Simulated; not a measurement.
# ErSi2: the cost of one run

Method: DFT PBE, scalar-relativistic, plane waves, PAW; 4f electrons in the core of a trivalent norm-conserving potential.

1 further run of the same task is left out (it didn't finish).

## Step 1: The structure to begin with

The structure is cubic, space group Fd-3m (No. 227). Conventional cell: a = 7.631 Å, b = 7.631 Å, c = 7.631 Å, α = 90.00°, β = 90.00°, γ = 90.00°. Er (site symmetry -43m) is surrounded by 12 Si at 3.16 Å and 4 Er at 3.30 Å. Si (site symmetry -3m) is surrounded by 6 Si at 2.70 Å and 6 Er at 3.16 Å.

Coordinates:

```cif
data_structure
_symmetry_space_group_name_H-M 'Fd-3m:1'
_symmetry_Int_Tables_number 227
_cell_length_a 7.6310
_cell_length_b 7.6310
_cell_length_c 7.6310
_cell_angle_alpha 90.000
_cell_angle_beta 90.000
_cell_angle_gamma 90.000
_cell_volume 444.38
loop_
_atom_site_label
_atom_site_type_symbol
_atom_site_symmetry_multiplicity
_atom_site_Wyckoff_symbol
_atom_site_fract_x
_atom_site_fract_y
_atom_site_fract_z
_atom_site_occupancy
Er1 Er 8 a 0.50000 0.00000 0.50000 1
Si1 Si 16 d 0.12500 0.62500 0.12500 1
```

Recipe of the guess: species swapped into a database cell of HoNi2 (Fd-3m, No. 227), with Er on the Ho sites and Si on the Ni sites. The dimensions are guesses.

## Step 2: The guess as it stands, on a coarse mesh

Contents of input.yaml:

```yaml
crystal:
  lattice:
    - [0.0, 3.81552206, 3.81552206]
    - [3.81552206, 0.0, 3.81552206]
    - [3.81552206, 3.81552206, 0.0]
  atoms:
    - { symbol: Er, position: [0.5, 0.5, 0.5] }
    - { symbol: Er, position: [0.75, 0.75, 0.75] }
    - { symbol: Si, position: [0.125, 0.125, 0.125] }
    - { symbol: Si, position: [0.625, 0.125, 0.125] }
    - { symbol: Si, position: [0.125, 0.125, 0.625] }
    - { symbol: Si, position: [0.125, 0.625, 0.125] }
basis:
  ecutwfc: 770
kpoints:
  mp_grid: { grid: [4, 4, 4] }
hamiltonian:
  xc: pbe
  pseudopotentials:
    kind: paw
    paw: { Er: "pseudopotentials/pbe/nc/lanthanide_3plus/Er.nc.paw" }
scf:
  occupations: { method: gaussian, width: 0.1 }
  lower_state_search: "off"
output:
  forces: true
  stress: true
  eigenvalues: true
```

The run is started by

```console
> dft run input.yaml --threads 1 --pin off --max-ram 2560MiB --backend cpu --events-out ev --progress --plain --runs-dir out
```

What time and memory should one allow on 1 thread of Intel Xeon at 2.50GHz (Skylake/Cascade Lake), shared host?

About 8.7 s, with a peak of 0.43 GiB.
